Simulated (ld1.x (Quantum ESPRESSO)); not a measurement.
**A TM potential for erbium, from input to tests**

Task: generate the file, and judge it by its errors in other configurations, its logarithmic derivatives, its ghosts and its cutoff.

The numbers are computed with ld1.x (Quantum ESPRESSO) 7.5 (PBE, scalar-relativistic, spin-unpolarised reference atom).

### Step 1. Starting point

The settings as typed:

```
element                 : erbium (Er, Z = 68)
type                    : norm-conserving Troullier–Martins (Kleinman–Bylander form)
frozen core             : [Xe]
valence charge          : 14
reference configuration : 4f11 5d0 6s0 6p0 (charge +3)
partial waves           : 6p (bound, empty): rc 2.60 bohr; 5d (bound, empty): rc 2.00 bohr; 4f (bound): rc 1.25 bohr; 6s (bound, empty): rc 2.35 bohr
local potential         : the s channel
core correction         : not asked for
```

The outer shells as boxes (Hund's rule for the drawing; the calculation is spin-unpolarised):

```
[Xe] core
4f [↑↓][↑↓][↑↓][↑↓][↑ ][↑ ][↑ ]
5d [  ][  ][  ][  ][  ]
6s [  ]
6p [  ][  ][  ]
```

The nodes and maxima of the atom's own shells, from an earlier all-electron run, set the scale for the radii.

All-electron outer shells of the reference configuration (PBE, scalar-relativistic, ld1.x):

```tsv
shell	level (eV)	outermost node (bohr)	outermost maximum (bohr)
5s	-81.99	0.60	1.10
5p	-55.37	0.65	1.26
4f	-35.44	–	0.51
5d	-24.98	0.72	1.70
6s	-23.68	1.46	2.73
6p	-17.74	1.71	3.26
```

### Step 2. Generation

The input, Er.in:

```
 &input
   title='Er', zed=68., rel=1, dft='PBE', iswitch=3,
   config='[Xe] 4f11 5d0 6s0 6p0',
   nld=4, rlderiv=2.85, eminld=-5.0, emaxld=5.0, deld=0.02
 /
 &inputp
   pseudotype=2, tm=.true., lloc=0,
   nlcc=.false.,
   file_pseudopw='Er.UPF', file_wfcaegen='ae.wfc', file_wfcncgen='nc.wfc', file_beta='beta', file_chi='chi'
 /
4
6P  2  1   0.00   0.00  2.60  2.60  0.0
5D  3  2   0.00   0.00  2.00  2.00  0.0
4F  4  3  11.00   0.00  1.25  1.25  0.0
6S  1  0   0.00   0.00  2.35  2.35  0.0
 &test
   configts(1)='4f11 5d0 6s0 6p0'
 /
```

Command:

```bash
$ ld1.x < Er.in > Er.out
```

The output, Er.out (without the banner and most projector matrices):

```text
     Program LD1 v.7.5
     --------------------------- All-electron run ----------------------------

     Er
     scalar relativistic calculation

     atomic number is 68.00
     dft =PBE   lsd =0 sic =0 latt =0  beta=0.20 tr2=1.0E-14
     Exchange-correlation= PBE
                           (   1   4   3   4   0   0   0)
     mesh =1267 r(mesh) = 100.03222 a.u. xmin = -7.00 dx = 0.01250
     1 Ry =  13.60569312 eV, c = 137.03599908

     n l     nl                  e(Ry)          e(Ha)          e(eV)
     1 0     1S 1( 2.00)     -4219.5515     -2109.7758    -57409.9229
     2 0     2S 1( 2.00)      -710.9003      -355.4501     -9672.2907
     2 1     2P 1( 6.00)      -628.9820      -314.4910     -8557.7362
     3 0     3S 1( 2.00)      -161.2242       -80.6121     -2193.5676
     3 1     3P 1( 6.00)      -136.3107       -68.1553     -1854.6010
     4 0     4S 1( 2.00)       -33.7793       -16.8897      -459.5910
     4 1     4P 1( 6.00)       -25.5792       -12.7896      -348.0226
     3 2     3D 1(10.00)      -105.1474       -52.5737     -1430.6030
     5 0     5S 1( 2.00)        -6.0260        -3.0130       -81.9884
     5 1     5P 1( 6.00)        -4.0699        -2.0349       -55.3738
     4 2     4D 1(10.00)       -14.5983        -7.2991      -198.6198
     4 3     4F 1(11.00)        -2.6048        -1.3024       -35.4399
     5 2     5D 1( 0.00)        -1.8361        -0.9180       -24.9811
     6 0     6S 1( 0.00)        -1.7402        -0.8701       -23.6760
     6 1     6P 1( 0.00)        -1.3036        -0.6518       -17.7364

     final scf error:  7.6E-15 reached in  28 iterations

     Etot =  -26169.471292 Ry,  -13084.735646 Ha, -356053.795591 eV

     Ekin =   28376.632720 Ry,   14188.316360 Ha,  386083.756653 eV
     Encl =  -64073.840939 Ry,  -32036.920470 Ha, -871769.017030 eV
     Eh   =   10080.943986 Ry,    5040.471993 Ha,  137158.230267 eV
     Exc  =    -553.207059 Ry,    -276.603530 Ha,   -7526.765481 eV

     normalization and overlap integrals

     s(1S/1S) =  1.000000  <r> =   0.0204  <r2> =    0.0006  r(max) =   0.0128
     s(2S/2S) =  1.000000  <r> =   0.0865  <r2> =    0.0088  r(max) =   0.0728
     s(2P/2P) =  1.000000  <r> =   0.0767  <r2> =    0.0072  r(max) =   0.0596
     s(3S/3S) =  1.000000  <r> =   0.2253  <r2> =    0.0580  r(max) =   0.2081
     s(3P/3P) =  1.000000  <r> =   0.2245  <r2> =    0.0584  r(max) =   0.2030
     s(4S/4S) =  1.000000  <r> =   0.5077  <r2> =    0.2910  r(max) =   0.4750
     s(4P/4P) =  1.000000  <r> =   0.5384  <r2> =    0.3298  r(max) =   0.4931
     s(3D/3D) =  1.000000  <r> =   0.2038  <r2> =    0.0487  r(max) =   0.1662
     s(5S/5S) =  1.000000  <r> =   1.2286  <r2> =    1.6959  r(max) =   1.0975
     s(5P/5P) =  1.000000  <r> =   1.4326  <r2> =    2.3223  r(max) =   1.2592
     s(4D/4D) =  1.000000  <r> =   0.5821  <r2> =    0.3932  r(max) =   0.5120
     s(4F/4F) =  1.000000  <r> =   0.7665  <r2> =    0.7653  r(max) =   0.5056
     s(5D/5D) =  1.000000  <r> =   2.0824  <r2> =    5.0003  r(max) =   1.6998
     s(6S/6S) =  1.000000  <r> =   2.9549  <r2> =    9.7144  r(max) =   2.7333
     s(6P/6P) =  1.000000  <r> =   3.5138  <r2> =   13.7749  r(max) =   3.2560

     ------------------------ End of All-electron run ------------------------

     --------------------- Generating NC pseudopotential ---------------------

      Generating local pot.: lloc=0, matching radius rcloc =   2.3500

      Wfc   6P  rcut= 2.600  Using Troullier-Martins method

      Wfc   5D  rcut= 2.025  Using Troullier-Martins method

      Wfc   4F  rcut= 1.259  Using Troullier-Martins method

     ------------------- End of pseudopotential generation -------------------

     [... the all-electron block is printed once more ...]


     Computing logarithmic derivative in   2.85554
     Computing logarithmic derivative in   2.85554
     Computing the partial wave expansion
       no projector for channel:   0
     R is outside the sphere for l=    1 j= 0.00
     R is outside the sphere for l=    2 j= 0.00
     R is outside the sphere for l=    3 j= 0.00

     ---------------------- Testing the pseudopotential ----------------------

     Er
     scalar relativistic calculation

     atomic number is 68.00   valence charge is 14.00
     dft =PBE   lsd =0 sic =0 latt =0  beta=0.20 tr2=1.0E-14
     mesh =1267 r(mesh) = 100.03222 xmin = -7.00 dx = 0.01250

     n l     nl             e AE (Ry)        e PS (Ry)    De AE-PS (Ry)
     4 3     4F   1(11.00)       -2.60479       -2.60479       -0.00000
     3 2     5D   1( 0.00)       -1.83607       -1.83607       -0.00000
     1 0     6S   1( 0.00)       -1.74015       -1.74015       -0.00000
     2 1     6P   1( 0.00)       -1.30360       -1.30360       -0.00000

     eps = 8.9E-16  iter =  6

     Etot =  -26169.471292 Ry,  -13084.735646 Ha, -356053.795591 eV
     Etotps =  -159.669594 Ry,     -79.834797 Ha,   -2172.415492 eV

     Ekin =     382.661352 Ry,     191.330676 Ha,    5206.372927 eV
     Encl =    -276.927694 Ry,    -138.463847 Ha,   -3767.793229 eV
     Ehrt =     137.513987 Ry,      68.756994 Ha,    1870.973112 eV
     Ecxc =     -22.052274 Ry,     -11.026137 Ha,    -300.036474 eV
     Epseu=    -380.864964 Ry,    -190.432482 Ha,   -5181.931828 eV

     ---------------------- End of pseudopotential test ----------------------
```

Run time: 9.1 s. Hardware: 1 thread of Neoverse-V1, shared host. (Generation and the later configuration tests together.)

All-electron and pseudo partial waves u(r) = r·R(r), from the program's wave files:

```csv
r (bohr),6s AE,6s PS
0.130,-0.1112,0.0373
0.260,0.0193,0.0730
0.390,0.2287,0.1058
0.520,0.1130,0.1344
0.650,-0.1138,0.1582
0.780,-0.2893,0.1774
0.910,-0.3664,0.1930
1.040,-0.3537,0.2069
1.170,-0.2766,0.2216
1.300,-0.1607,0.2400
1.430,-0.0269,0.2651
1.560,0.1097,0.2996
1.690,0.2388,0.3456
1.820,0.3544,0.4033
1.950,0.4533,0.4695
2.080,0.5342,0.5372
2.210,0.5973,0.5974
2.340,0.6435,0.6435
2.470,0.6745,0.6745
2.600,0.6918,0.6918
2.730,0.6971,0.6971
2.860,0.6920,0.6920
2.990,0.6785,0.6785
3.120,0.6579,0.6579
3.250,0.6320,0.6320
3.380,0.6020,0.6020
```

[end of part 1 of 2]
